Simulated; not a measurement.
# K3Al: the cost of one run

Method: DFT PBE, scalar-relativistic, plane waves, PAW.

## Step 1: The structure to begin with

Symmetry: Fm-3m, No. 225, cubic system. Conventional cell: a = 8.296 Å, b = 8.296 Å, c = 8.296 Å, α = 90.00°, β = 90.00°, γ = 90.00°. K (site symmetry m-3m) has 8 K at 3.59 Å as nearest neighbours. K (site symmetry -43m) is surrounded by 4 K at 3.59 Å and 4 Al at 3.59 Å. Al (site symmetry m-3m) is surrounded by 8 K at 3.59 Å.

As a file:

```cif
data_structure
_symmetry_space_group_name_H-M 'Fm-3m'
_symmetry_Int_Tables_number 225
_cell_length_a 8.2965
_cell_length_b 8.2965
_cell_length_c 8.2965
_cell_angle_alpha 90.000
_cell_angle_beta 90.000
_cell_angle_gamma 90.000
_cell_volume 571.06
loop_
_atom_site_label
_atom_site_type_symbol
_atom_site_symmetry_multiplicity
_atom_site_Wyckoff_symbol
_atom_site_fract_x
_atom_site_fract_y
_atom_site_fract_z
_atom_site_occupancy
K1 K 4 b 0.50000 0.00000 0.00000 1
K2 K 8 c 0.25000 0.75000 0.75000 1
Al1 Al 4 a 0.00000 0.00000 0.00000 1
```

This is candidate A: BiF3 (D0_3) type (Fm-3m, No. 225).

(A quick probe on a coarse mesh, which set the mesh and smearing, is not shown.)

## Step 3: The relaxation (candidate A)

Input file input.yaml:

```yaml
crystal:
  lattice:
    - [0.0, 4.1482483765, 4.1482483765]
    - [4.1482483765, 0.0, 4.1482483765]
    - [4.1482483765, 4.1482483765, 0.0]
  atoms:
    - { symbol: K, position: [0.5, 0.5, 0.5] }
    - { symbol: K, position: [0.25, 0.25, 0.25] }
    - { symbol: K, position: [0.75, 0.75, 0.75] }
    - { symbol: Al, position: [0.0, 0.0, 0.0] }
basis:
  ecutwfc: 420
kpoints:
  mp_grid: { grid: [10, 10, 10] }
hamiltonian:
  xc: pbe
scf:
  occupations: { method: gaussian, width: 0.1 }
output:
  forces: true
  stress: true
  eigenvalues: true
  write_density: true
  write_potential: true
  elf: true
  volumetric_format: npy
relax:
  adjacent_minimum: "off"
  f_tol: 0.01
  max_steps: 80
  cell: { stress_tol: 0.05 }
```

The run is started by

```bash
$ dft run input.yaml --threads 1 --pin off --max-ram 2560MiB --backend cpu --events-out ev --progress --plain --runs-dir out
```

What time and memory should one allow on 1 thread of Intel Xeon Platinum 8375C at 2.90GHz (Ice Lake), shared host?

About 44 s, with a peak of 0.53 GiB.
